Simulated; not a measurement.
# BiTeBr: the cell at several levels of theory, part 2 of 3

The system is BiTeBr as a Janus 2H monolayer, a generated structure that needn't be the ground state.

Plane waves. The steps go on from the part before.

## 3. r2SCAN: cell and atoms

It starts from the cell of step 2.

Input file input.yaml:

```yaml
crystal:
  lattice:
    - [4.2266727849, 0.0, 0.0]
    - [-2.1133363924, 3.6604060052, 0.0]
    - [0.0, 0.0, 31.0286717608]
  atoms:
    - { symbol: Bi, position: [0.3333333333, 0.6666666667, 0.2916921958] }
    - { symbol: Te, position: [0.6666666667, 0.3333333333, 0.3513169146] }
    - { symbol: Br, position: [0.6666666667, 0.3333333333, 0.2271538217] }
  periodic: [true, true, false]
kpoints:
  mp_grid: { grid: [6, 6, 1] }
hamiltonian:
  xc: r2scan
scf:
  occupations: { method: fermi_dirac, width: 0.02 }
relax:
  f_tol: 0.005
  cell: {}
output:
  write_density: true
  write_potential: true
  elf: true
  volumetric_format: npy
```

Command:

```
$ dft run input.yaml --threads 4 --pin off --max-ram 5529MiB --backend cpu --events-out ev --progress --plain --runs-dir out
```

The program printed (excerpt; [...] marks lines left out):

```text
Warning: RAYON_NUM_THREADS=4 ignored (pool sized by the plan → 4); use --threads N
[...]
Pseudopotentials: kind: paw
Pseudopotential: Bi, paw, valence charge 15, recommended cutoff 500 eV (meta_gga), Bi.paw
Pseudopotential: Te, paw, valence charge 16, recommended cutoff 500 eV (meta_gga), Te.paw
Pseudopotential: Br, paw, valence charge 7, recommended cutoff 500 eV (meta_gga), Br.paw
Functional definition: r2SCAN
[...]
Crystal: 3 atoms, lattice volume = 480.055 Å³
[...]
WARN: The output density's exchange-correlation potential varies sharply where the density is thin. Do not read a vacuum level from v_tot or v_xc, or from such a field of the output density. On a cell that repeats whose density bears no net charge and no dipole along the vacuum's axis use [...]
  F+E_penalty+E_count = -22199.95789092 eV   max|allowed force component| = 3.826e-3 eV/Å   (the final SCF, on the basis selected at the relaxed cell)
  cell:  # Å, volume = 474.1366 Å³
    - [4.200537242922186, -2.8688948920449547e-11, 3.076242583100678e-81]
    - [-2.100268621436248, 3.637771961927603, 1.5582012180327826e-82]
    - [2.2583182144865264e-80, 1.4359268349381685e-80, 31.0286717608]
  atoms:
    - { symbol: Bi, position: [0.3333333333333334, 0.6666666666666667, 0.291793231574854] }
    - { symbol: Te, position: [0.6666666666666666, 0.3333333333333333, 0.35102406911695994] }
    - { symbol: Br, position: [0.6666666666666666, 0.3333333333333333, 0.22734563140818606] }
```

Run time: 87 s. Hardware: 4 threads of AMD EPYC (Zen 3), shared host; peak memory 1.6 GiB.

Ionic steps:

```
step  energy change (meV/atom)  largest force (eV/Å)  area (Å²/atom)
   1                       0.0                0.1783           5.157
   2                      -0.6                0.1863           5.120
   3                      -1.5                0.0275           5.106
   4                      -1.5                0.0038           5.094
   5                      -1.5                0.0038           5.094
```

The table lists every geometry solved, with passes on a fresh basis, whose energies don't compare exactly with the rows above.

|  | before | after | change |
| --- | --- | --- | --- |
| a (Å) | 4.227 | 4.201 | -0.62 % |
| area (Å²/atom) | 5.157 | 5.094 | -1.23 % |
| shortest distance (Å) | 3.062 | 3.043 | -0.63 % |
| thickness (Å) | 3.853 | 3.838 | -0.015 Å |

Density in a lattice plane of the grid's cell (edges 4.20 and 31.03 Å, at 0.333 of the third edge), which holds Te and Br.

Ten even steps from '0' (0.00 e/Å³) to '9' (15.92 e/Å³):
```
000000
000000
000000
000000
000000
000000
000000
000000
000000
000000
000000
000000
000191
000000
000000
000000
000000
000000
000000
000000
```
Columns run along the first of these edges and rows up along the second, over one cell in 6 and 20 even steps from the bottom left corner. Atoms in the plane (fractional): Te at (0.67, 0.35), Br at (0.67, 0.23).

ELF in the same plane.

Ten even steps from ' ' (0.00) to '@' (0.89):
```
            
            
            
            
            
            
            
            
            
            
            
==  ==%%@@%%
##..**--  --
--==--------
--  --@@@@@@
++  ++@@@@@@
        ..  
            
            
            
```
Columns run along the first of these edges and rows up along the second, over one cell in 6 and 20 even steps from the bottom left corner. Atoms in the plane (fractional): Te at (0.67, 0.35), Br at (0.67, 0.23).

Both are smooth fields of the valence electrons: close to the nuclei they are not physical.

Maxima of ELF outside the ion cores: 0.90 in the shell around Br, 0.9 Å from Br; 0.83 beside Te, off the lines to its neighbours, 1.5 Å from Te; 0.70 on the Te–Bi line, 1.3 Å from Te.

## 4. Relaxation with PBEsol

The cell of step 2 is the starting point.

Edit input.yaml of step 3 so:

```diff
@@ -13,3 +13,3 @@
 hamiltonian:
-  xc: r2scan
+  xc: pbesol
 scf:
@@ -19,6 +19 @@
   cell: {}
-output:
-  write_density: true
-  write_potential: true
-  elf: true
-  volumetric_format: npy
```

Command:

```
$ dft run input.yaml --threads 4 --pin off --max-ram 5529MiB --backend cpu --events-out ev --progress --plain --runs-dir out
```

The program printed (excerpt; [...] marks lines left out):

```text
Warning: RAYON_NUM_THREADS=4 ignored (pool sized by the plan → 4); use --threads N
[...]
Pseudopotentials: kind: paw
Pseudopotential: Bi, paw, valence charge 15, recommended cutoff 420 eV (normal), Bi.paw
Pseudopotential: Te, paw, valence charge 16, recommended cutoff 420 eV (normal), Te.paw
Pseudopotential: Br, paw, valence charge 7, recommended cutoff 420 eV (normal), Br.paw
Functional definition: PBEsol
[...]
Crystal: 3 atoms, lattice volume = 480.055 Å³
[...]
  cell:  # Å, volume = 459.6301 Å³
    - [4.135779141235528, -2.8246662120797348e-11, 3.68447448961937e-81]
    - [-2.0678895705933016, 3.5816898007658797, -9.61953209886741e-83]
    - [2.7048308532048615e-80, 1.4800915979577074e-80, 31.0286717608]
  atoms:
    - { symbol: Bi, position: [0.3333333333333333, 0.6666666666666666, 0.29149065627881426] }
    - { symbol: Te, position: [0.6666666666666667, 0.33333333333333326, 0.3511154443992914] }
    - { symbol: Br, position: [0.6666666666666667, 0.33333333333333326, 0.22755683142189434] }
```

Run time: 24 s. Hardware: 4 threads of AMD EPYC (Zen 3), shared host; peak memory 0.77 GiB.

The path of the relaxation:

```
step  energy change (meV/atom)  largest force (eV/Å)  area (Å²/atom)
   1                       0.0                0.2943           5.157
   2                      -6.9                0.2673           5.049
   3                      -9.6                0.0821           4.990
   4                     -10.2                0.0119           4.945
   5                     -10.2                0.0007           4.938
   6                     -10.0                0.0006           4.938
```

The table lists every geometry solved, with passes on a fresh basis, whose energies don't compare exactly with the rows above.

```
                       before  after    change
                a (Å)   4.227  4.136   -2.15 %
       area (Å²/atom)   5.157  4.938   -4.25 %
shortest distance (Å)   3.062  3.021   -1.36 %
        thickness (Å)   3.853  3.834  -0.019 Å
```

## 5. LDA: cell and atoms

The cell of step 2 is the starting point.

Edit input.yaml of step 4 so:

```diff
@@ -13,3 +13,3 @@
 hamiltonian:
-  xc: pbesol
+  xc: lda
 scf:
```

Command:

```
$ dft run input.yaml --threads 4 --pin off --max-ram 5529MiB --backend cpu --events-out ev --progress --plain --runs-dir out
```

The program printed (excerpt; [...] marks lines left out):

```text
Warning: RAYON_NUM_THREADS=4 ignored (pool sized by the plan → 4); use --threads N
[...]
Pseudopotentials: kind: paw
Pseudopotential: Bi, paw, valence charge 15, recommended cutoff 420 eV (normal), Bi.paw
Pseudopotential: Te, paw, valence charge 16, recommended cutoff 420 eV (normal), Te.paw
Pseudopotential: Br, paw, valence charge 7, recommended cutoff 420 eV (normal), Br.paw
Functional definition: SPW92
[...]
Crystal: 3 atoms, lattice volume = 480.055 Å³
[...]
  cell:  # Å, volume = 448.8289 Å³
    - [4.086895173241117, -2.791279413968821e-11, 5.070521772322254e-81]
    - [-2.0434475865963853, 3.5393550426447673, 9.862287814233058e-82]
    - [3.7223500312699765e-80, 2.9851100355603867e-80, 31.0286717608]
  atoms:
    - { symbol: Bi, position: [0.3333333333333334, 0.6666666666666666, 0.29138399595500475] }
    - { symbol: Te, position: [0.6666666666666666, 0.33333333333333326, 0.35092683240137673] }
    - { symbol: Br, position: [0.6666666666666666, 0.33333333333333326, 0.22785210374361833] }
```

It took 22 s on 4 threads of AMD EPYC (Zen 3), shared host; peak memory 0.71 GiB.

The steps:

```
step  energy change (meV/atom)  largest force (eV/Å)  area (Å²/atom)
   1                       0.0                0.4766           5.157
   2                     -17.1                0.4512           4.990
   3                     -23.8                0.1504           4.904
   4                     -25.5                0.0212           4.836
   5                     -25.5                0.0017           4.822
   6                     -25.1                0.0018           4.822
```

The table lists every geometry solved, with passes on a fresh basis, whose energies don't compare exactly with the rows above.

|  | before | after | change |
| --- | --- | --- | --- |
| a (Å) | 4.227 | 4.087 | -3.31 % |
| area (Å²/atom) | 5.157 | 4.822 | -6.50 % |
| shortest distance (Å) | 3.062 | 2.997 | -2.14 % |
| thickness (Å) | 3.853 | 3.819 | -0.034 Å |

(Part 2 of 3 ends here.)
